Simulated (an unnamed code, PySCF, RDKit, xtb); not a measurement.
# AlGeSiH6F: a search for the lowest isomer, part 2 of 3

Given the formula AlGeSiH6F and nothing else, which arrangement of the atoms is the most stable in the gas at 298.15 K, and what are its properties?

xtb, the unnamed code and PySCF; isolated molecules. Earlier steps stand in the parts before.

## (7) The relaxed candidates

```
label     spin  r2SCAN-D4/def2-SVP (kcal/mol)  B3LYP/6-31G*, relaxed (kcal/mol)  time       note
c185b  singlet                            1.6                               0.0  66 s           
c185a  singlet                            0.0                               0.0  22 s           
 c359  singlet                            9.3                               8.2  17 s  H-bridged
c625a  singlet                           13.7                               9.5  22 s  H-bridged
```

c185b: Bond lengths: Al1–F2 1.664 Å, Al1–Ge3 2.476 Å, Ge3–Si4 2.406 Å, Al1–H5 1.588 Å, Ge3–H6 1.554 Å, Ge3–H7 1.552 Å, Si4–H8 1.488 Å, Si4–H9 1.488 Å, Si4–H10 1.490 Å. Some angles: F2–Al1–Ge3 118.6°, Al1–Ge3–Si4 114.5°, F2–Al1–H5 115.5°, Ge3–Al1–H5 125.9°, Al1–Ge3–H6 109.8°, Al1–Ge3–H7 111.2°, Si4–Ge3–H6 107.4°, Si4–Ge3–H7 107.4°, Ge3–Si4–H8 111.1°, Ge3–Si4–H9 110.3°.

c185a: Bond lengths: Al1–F2 1.664 Å, Al1–Ge3 2.480 Å, Ge3–Si4 2.401 Å, Al1–H5 1.588 Å, Ge3–H6 1.555 Å, Ge3–H7 1.555 Å, Si4–H8 1.489 Å, Si4–H9 1.488 Å, Si4–H10 1.488 Å. Some angles: F2–Al1–Ge3 118.0°, Al1–Ge3–Si4 114.5°, F2–Al1–H5 115.3°, Ge3–Al1–H5 126.7°, Al1–Ge3–H6 109.6°, Al1–Ge3–H7 109.6°, Si4–Ge3–H6 108.9°, Si4–Ge3–H7 108.8°, Ge3–Si4–H8 111.4°, Ge3–Si4–H9 110.0°.

c359: Bond lengths: Al1–F2 1.669 Å, Al1–Si4 2.449 Å, Ge3–H5 1.731 Å, Si4–H6 1.491 Å, Ge3–H7 1.608 Å, Ge3–H8 1.731 Å, Si4–H9 1.490 Å, Si4–H10 1.491 Å. Some angles: F2–Al1–Si4 120.1°, Al1–Si4–H6 110.9°, Al1–Si4–H9 111.8°, Al1–Si4–H10 110.7°, H5–Ge3–H7 85.3°. H5 bridges Ge3 and Al1 (1.731 and 1.789 Å); H8 bridges Ge3 and Al1 (1.731 and 1.789 Å).

c625a: Bond lengths: Al1–F2 1.660 Å, Ge3–Si4 2.494 Å, Al1–H5 1.574 Å, Si4–H6 1.490 Å, Si4–H7 1.491 Å, Si4–H8 1.491 Å, Ge3–H9 1.746 Å, Ge3–H10 1.746 Å. Some angles: F2–Al1–H5 119.6°, Si4–Ge3–H9 89.9°, Si4–Ge3–H10 89.9°, Ge3–Si4–H6 118.0°, Ge3–Si4–H7 107.6°. H9 bridges Ge3 and Al1 (1.746 and 1.770 Å); H10 bridges Ge3 and Al1 (1.746 and 1.770 Å).

## (8) Vibrations and thermal terms

The lowest few in one piece go on as finalists (c625a drops out). Harmonic vibrations at B3LYP/6-31G* test each finalist and give the zero-point energy and the thermal terms. The first, c185b:

Contents of input.yaml:

```yaml
basis:
  gaussian: {orbitals: 6-31G_st_-spherical.json}
crystal:
  periodic: [false, false, false]
  atoms:
    - {symbol: Al, position_ang: [-0.711226, -0.228176, -1.682638]}
    - {symbol: F, position_ang: [-0.486669, 0.514858, -3.154169]}
    - {symbol: Ge, position_ang: [1.251137, -0.556830, -0.209270]}
    - {symbol: Si, position_ang: [2.609430, -2.463637, -0.764106]}
    - {symbol: H, position_ang: [-2.196916, -0.694781, -1.373147]}
    - {symbol: H, position_ang: [0.780282, -0.734229, 1.261038]}
    - {symbol: H, position_ang: [2.175051, 0.690767, -0.216417]}
    - {symbol: H, position_ang: [3.728677, -2.625198, 0.203281]}
    - {symbol: H, position_ang: [3.178920, -2.310914, -2.130759]}
    - {symbol: H, position_ang: [1.785094, -3.704076, -0.742993]}
hamiltonian: {xc: {name: B3LYP}}
total_charge: 0
phonons: {}
scf: {lower_state_search: off}
```

The basis set 6-31G* is read from a file made from the Basis Set Exchange's data (not shown).

On the command line:

```console
$ dft run input.yaml --threads 2 --pin off --max-ram 4350MiB --events-out events.jsonl --progress --plain --runs-dir runs
```

The program printed, shortened:

```text
Warning: RAYON_NUM_THREADS=2 ignored (pool sized by the plan → 2); use --threads N
Functional definition: B3LYP
  name "B3LYP"
[...]
1025 factors; integrals over basis functions are off by at most 6.9e-4 eV
[...]
mean field -73803.00290331 eV, -2712.2103312244 hartree, gradient 4.8e-6 eV, S^2 0.000000; 0 other end points of the search recorded, 0 dependent functions left out
[...]
Atom 9 at     1.785094    -3.704076    -0.742993 Å, force    -0.000184    -0.000050     0.000055 eV/Å
Dipole moment:    -0.012228    -0.103216     0.216571 e Å
Vibrations: 19.37 71.28 79.60 144.94 287.48 318.37 348.95 412.02 478.15 498.91 630.91 659.08 695.32 850.26 855.25 895.61 951.05 952.79 1941.61 2068.58 2081.86 2231.55 2245.86 2250.29 cm⁻¹, zero-point energy 1.361912 eV
Checks for a lower state left out: stability, starts, cluster_reference, orbital_swaps, neighbouring_geometries, increment
```

Run time: 81 s. Hardware: 2 threads of Intel Xeon 6975P-C (Granite Rapids), shared host.

## (9) Zero-point energy and free-energy terms

At 298.15 K and 1 atm, ideal gas, rigid rotor and harmonic oscillator:

```
label                          SMILES     spin  point group  lowest mode (cm⁻¹)  zero-point (kcal/mol)  G − E (kcal/mol)
c185b            [F][AlH][GeH2][SiH3]  singlet           C1                  19                   31.4               8.6
c185a            [F][AlH][GeH2][SiH3]  singlet           C1                  17                   31.3               8.8
 c359  [F][Al]1([SiH3])[H][GeH][H]1 ‡  singlet           C1                  27                   31.6               9.2
```

Chiral structures get −RT ln 2 for their mirror image.

‡ marks the bonded skeleton alone, with all bonds drawn single: no Lewis structure was assigned that passes a check against the bond lengths.

## (10) Last filter: a higher level

Single points at CCSD(T)/def2-SVP + MP2/def2-TZVPP - MP2/def2-SVP on the refined geometries decide the order.

c185b, CCSD(T)/def2-SVP:

input.yaml: that of step 8 with these lines changed.

```diff
@@ -1,3 +1 @@
-basis:
-  gaussian: {orbitals: 6-31G_st_-spherical.json}
 crystal:
@@ -15,5 +13,7 @@
     - {symbol: H, position_ang: [1.785094, -3.704076, -0.742993]}
-hamiltonian: {xc: {name: B3LYP}}
-total_charge: 0
-phonons: {}
-scf: {lower_state_search: off}
+basis:
+  gaussian:
+    orbitals: def2-SVP
+correlation:
+  method: ccsd_t
+  frozen_orbitals: {Si: 5, H: 0, F: 1, Al: 5, Ge: 9}
```

On the command line:

```console
$ dft run input.yaml --threads 2 --pin off --max-ram 4350MiB --events-out events.jsonl --progress --plain --runs-dir runs
```

The program printed, shortened:

```text
Warning: RAYON_NUM_THREADS=2 ignored (pool sized by the plan → 2); use --threads N
Functional definition: HF
  name "HF"
[...]
1076 factors; integrals over basis functions are off by at most 1.3e-3 eV
[...]
mean field -73707.70701024 eV, -2708.7082717482 hartree, gradient 8.0e-7 eV, S^2 0.000000; 0 other end points of the search recorded, 0 dependent functions left out
20 core orbitals not correlated: weight in the atoms' cores, before any rotation towards them, 1.000 or more for the frozen orbitals, at most 0.000 for the correlated occupied ones
reference -73707.70701024 eV, -2708.7082717482 hartree; 17, 17 occupied and 75, 75 virtual orbitals, 1076 factors
second order -15.93434384 eV of doubles, -0.00000000 eV of singles
cycle   1  -16.45018912 eV  change   -5.2e-1 eV  update   1.1e-1
[...]
cycle   9  -17.11403257 eV  change   -3.2e-5 eV  update   2.1e-5
perturbative correction -0.39680600 eV, -0.0145823514 hartree
Total energy: -73725.21784881 eV, -2709.3517831963 hartree
```

Run time: 5.7 s. Hardware: 2 threads of Intel Xeon 6975P-C (Granite Rapids), shared host.

## (11) c185b at MP2/def2-TZVPP

input.yaml: that of step 10 with these lines changed.

```diff
@@ -14,6 +14,3 @@
 basis:
-  gaussian:
-    orbitals: def2-SVP
-correlation:
-  method: ccsd_t
-  frozen_orbitals: {Si: 5, H: 0, F: 1, Al: 5, Ge: 9}
+  gaussian: {orbitals: def2-TZVPP}
+correlation: {method: mp2, frozen_orbitals: {Si: 5, H: 0, F: 1, Al: 5, Ge: 9}}
```

On the command line:

```console
$ dft run input.yaml --threads 2 --pin off --max-ram 4350MiB --events-out events.jsonl --progress --plain --runs-dir runs
```

The program printed, shortened:

```text
Warning: RAYON_NUM_THREADS=2 ignored (pool sized by the plan → 2); use --threads N
[... 2 set-up lines as earlier in the session ...]
[...]
1474 factors; integrals over basis functions are off by at most 1.2e-3 eV
[...]
mean field -73723.56363486 eV, -2709.2909919548 hartree, gradient 7.6e-6 eV, S^2 0.000000; 0 other end points of the search recorded, 0 dependent functions left out
20 core orbitals not correlated: weight in the atoms' cores, before any rotation towards them, 1.000 or more for the frozen orbitals, at most 0.000 for the correlated occupied ones
reference -73723.56363486 eV, -2709.2909919548 hartree; 17, 17 occupied and 210, 210 virtual orbitals, 1474 factors
second order -19.55065741 eV of doubles, -0.00000000 eV of singles
Total energy: -73743.11429227 eV, -2710.0094653626 hartree
```

It took 4.5 s on 2 threads of Intel Xeon 6975P-C (Granite Rapids), shared host; peak memory 0.6 GiB.

## (12) c185a at CCSD(T)/def2-SVP

Contents of input.yaml:

```yaml
crystal:
  periodic: [false, false, false]
  atoms:
    - {symbol: Al, position_ang: [-2.930202, 2.623408, -0.583892]}
    - {symbol: F, position_ang: [-3.830326, 1.286757, -0.167932]}
    - {symbol: Ge, position_ang: [-0.549789, 2.280063, -1.190537]}
    - {symbol: Si, position_ang: [0.169969, -0.009680, -1.143231]}
    - {symbol: H, position_ang: [-3.710561, 4.006055, -0.547372]}
    - {symbol: H, position_ang: [-0.282603, 2.861830, -2.607192]}
    - {symbol: H, position_ang: [0.356368, 3.110574, -0.238488]}
    - {symbol: H, position_ang: [1.605040, -0.136115, -1.519222]}
    - {symbol: H, position_ang: [-0.012127, -0.571255, 0.223013]}
    - {symbol: H, position_ang: [-0.640816, -0.817243, -2.094986]}
basis:
  gaussian: {orbitals: def2-SVP}
correlation: {method: ccsd_t, frozen_orbitals: {Si: 5, H: 0, F: 1, Al: 5, Ge: 9}}
```

On the command line:

```console
$ dft run input.yaml --threads 2 --pin off --max-ram 4350MiB --events-out events.jsonl --progress --plain --runs-dir runs
```

The program printed, shortened:

```text
Warning: RAYON_NUM_THREADS=2 ignored (pool sized by the plan → 2); use --threads N
[... 2 set-up lines as earlier in the session ...]
[...]
1077 factors; integrals over basis functions are off by at most 1.4e-3 eV
[...]
mean field -73707.71553092 eV, -2708.7085848774 hartree, gradient 8.4e-7 eV, S^2 0.000000; 0 other end points of the search recorded, 0 dependent functions left out
20 core orbitals not correlated: weight in the atoms' cores, before any rotation towards them, 1.000 or more for the frozen orbitals, at most 0.000 for the correlated occupied ones
reference -73707.71553092 eV, -2708.7085848774 hartree; 17, 17 occupied and 75, 75 virtual orbitals, 1077 factors
second order -15.92703883 eV of doubles, -0.00000000 eV of singles
cycle   1  -16.44597605 eV  change   -5.2e-1 eV  update   1.1e-1
[...]
cycle   9  -17.11018139 eV  change   -3.1e-5 eV  update   1.9e-5
perturbative correction -0.39577201 eV, -0.0145443532 hartree
Total energy: -73725.22148432 eV, -2709.3519167988 hartree
```

It took 8.4 s on 2 threads of Intel Xeon 6975P-C (Granite Rapids), shared host.

## (13) Putting it together

Energies in kcal/mol from c185b; G adds the thermal terms to the CCSD(T)/def2-SVP + MP2/def2-TZVPP - MP2/def2-SVP energy. The columns left of the relaxed level are at the tight-binding geometries.

```
label                          SMILES     spin  GFN2-xTB  HF/STO-3G  r2SCAN-D4/def2-SVP  B3LYP/6-31G*  HF/def2-SVP  MP2/def2-SVP  CCSD(T)/def2-SVP + MP2/def2-TZVPP - MP2/def2-SVP     G  share at equilibrium     T1
c185b            [F][AlH][GeH2][SiH3]  singlet       0.0        0.0                 0.0           0.0          0.0           0.0                                               0.0   0.0                60.1 %  0.013
c185a            [F][AlH][GeH2][SiH3]  singlet       0.6       -2.0                -1.6           0.0         -0.2           0.0                                               0.1   0.2                39.9 %  0.013
 c359  [F][Al]1([SiH3])[H][GeH][H]1 ‡  singlet      -1.6       73.1                 7.7           8.2         17.1          14.4                                              11.0  11.5               < 0.1 %  0.013
```

‡ marks the bonded skeleton alone, with all bonds drawn single: no Lewis structure was assigned that passes a check against the bond lengths.

Lowest found: c185b, `[F][AlH][GeH2][SiH3]`, a singlet of point group C1. Bond lengths: Al1–F2 1.664 Å, Al1–Ge3 2.476 Å, Ge3–Si4 2.406 Å, Al1–H5 1.588 Å, Ge3–H6 1.554 Å, Ge3–H7 1.552 Å, Si4–H8 1.488 Å, Si4–H9 1.488 Å, Si4–H10 1.490 Å. Some angles: F2–Al1–Ge3 118.6°, Al1–Ge3–Si4 114.5°, F2–Al1–H5 115.5°, Ge3–Al1–H5 125.9°, Al1–Ge3–H6 109.8°, Al1–Ge3–H7 111.2°, Si4–Ge3–H6 107.4°, Si4–Ge3–H7 107.4°, Ge3–Si4–H8 111.1°, Ge3–Si4–H9 110.3°.

```xyz
10

Al   -0.7112   -0.2282   -1.6826
F    -0.4867    0.5149   -3.1542
Ge    1.2511   -0.5568   -0.2093
Si    2.6094   -2.4636   -0.7641
H    -2.1969   -0.6948   -1.3731
H     0.7803   -0.7342    1.2610
H     2.1751    0.6908   -0.2164
H     3.7287   -2.6252    0.2033
H     3.1789   -2.3109   -2.1308
H     1.7851   -3.7041   -0.7430
```

## (14) Density, orbitals and dipole (PBE0/def2-TZVPD)

Contents of input.yaml:

```yaml
basis:
  gaussian:
    orbitals: def2-TZVPD
crystal:
  periodic: [false, false, false]
  atoms:
    - {symbol: Al, position_ang: [-0.711226, -0.228176, -1.682638]}
    - {symbol: F, position_ang: [-0.486669, 0.514858, -3.154169]}
    - {symbol: Ge, position_ang: [1.251137, -0.556830, -0.209270]}
    - {symbol: Si, position_ang: [2.609430, -2.463637, -0.764106]}
    - {symbol: H, position_ang: [-2.196916, -0.694781, -1.373147]}
    - {symbol: H, position_ang: [0.780282, -0.734229, 1.261038]}
    - {symbol: H, position_ang: [2.175051, 0.690767, -0.216417]}
    - {symbol: H, position_ang: [3.728677, -2.625198, 0.203281]}
    - {symbol: H, position_ang: [3.178920, -2.310914, -2.130759]}
    - {symbol: H, position_ang: [1.785094, -3.704076, -0.742993]}
hamiltonian:
  xc: {name: PBE0}
output:
  forces: true
  orbitals: {seedname: orbitals}
```

On the command line:

```console
$ dft run input.yaml --threads 2 --pin off --max-ram 4350MiB --events-out events.jsonl --progress --plain --runs-dir runs
```

The program printed, shortened:

```text
Warning: RAYON_NUM_THREADS=2 ignored (pool sized by the plan → 2); use --threads N
Functional definition: PBE0
  name "PBE0"
[...]
1519 factors; their error is unknown
[...]
mean field -73794.88030442 eV, -2711.9118312209 hartree, gradient 6.8e-5 eV, S^2 0.000000; 0 other end points of the search recorded, 0 dependent functions left out
[...]
reference -73794.88035335 eV, -2711.9118330193 hartree; 37, 37 occupied and 197, 197 virtual orbitals, 1519 factors
[...]
Atom 5 at     0.780282    -0.734229     1.261038 Å, force     0.023822     0.001215    -0.159304 eV/Å
Atom 6 at     2.175051     0.690767    -0.216417 Å, force    -0.096062    -0.125966    -0.024145 eV/Å
Atom 7 at     3.728677    -2.625198     0.203281 Å, force    -0.032696     0.029628    -0.001441 eV/Å
Atom 8 at     3.178920    -2.310914    -2.130759 Å, force    -0.020827     0.024046     0.023860 eV/Å
Atom 9 at     1.785094    -3.704076    -0.742993 Å, force    -0.003744     0.037132     0.010629 eV/Å
Dipole moment:    -0.003316    -0.122558     0.259023 e Å
```

It took 6 s on 2 threads of Intel Xeon 6975P-C (Granite Rapids), shared host; peak memory 0.77 GiB.

## (15) Frequencies after a tight-binding relaxation (GFN2-xTB)

Contents of start.xyz:

```xyz
10
c185b
Al    -0.711226    -0.228176    -1.682638
F     -0.486669     0.514858    -3.154169
Ge     1.251137    -0.556830    -0.209270
Si     2.609430    -2.463637    -0.764106
H     -2.196916    -0.694781    -1.373147
H      0.780282    -0.734229     1.261038
H      2.175051     0.690767    -0.216417
H      3.728677    -2.625198     0.203281
H      3.178920    -2.310914    -2.130759
H      1.785094    -3.704076    -0.742993
```

On the command line:

```console
$ xtb start.xyz --gfn 2 --ohess tight
```

The program printed, shortened:

```text
[...]
         ::                     SUMMARY                     ::
         :::::::::::::::::::::::::::::::::::::::::::::::::::::
         :: total energy             -12.608555033711 Eh    ::
         :: gradient norm              0.000755749066 Eh/a0 ::
         :: HOMO-LUMO gap              3.448384895963 eV    ::
         ::.................................................::
         :: SCC energy               -12.676669414907 Eh    ::
         :: -> isotropic ES            0.045395539407 Eh    ::
         :: -> anisotropic ES          0.004187071449 Eh    ::
         :: -> anisotropic XC         -0.002112835601 Eh    ::
         :: -> dispersion             -0.005891547266 Eh    ::
         :: repulsion energy           0.068114381196 Eh    ::
         :: add. restraining           0.000000000000 Eh    ::
         :: total charge               0.000000000000 e     ::
         :::::::::::::::::::::::::::::::::::::::::::::::::::::
[...]
          | TOTAL ENERGY              -12.608555033698 Eh   |
          | TOTAL ENTHALPY            -12.552230351170 Eh   |
          | TOTAL FREE ENERGY         -12.597815110212 Eh   |
          | GRADIENT NORM               0.000755736645 Eh/α |
[...]
```

[end of part 2 of 3]
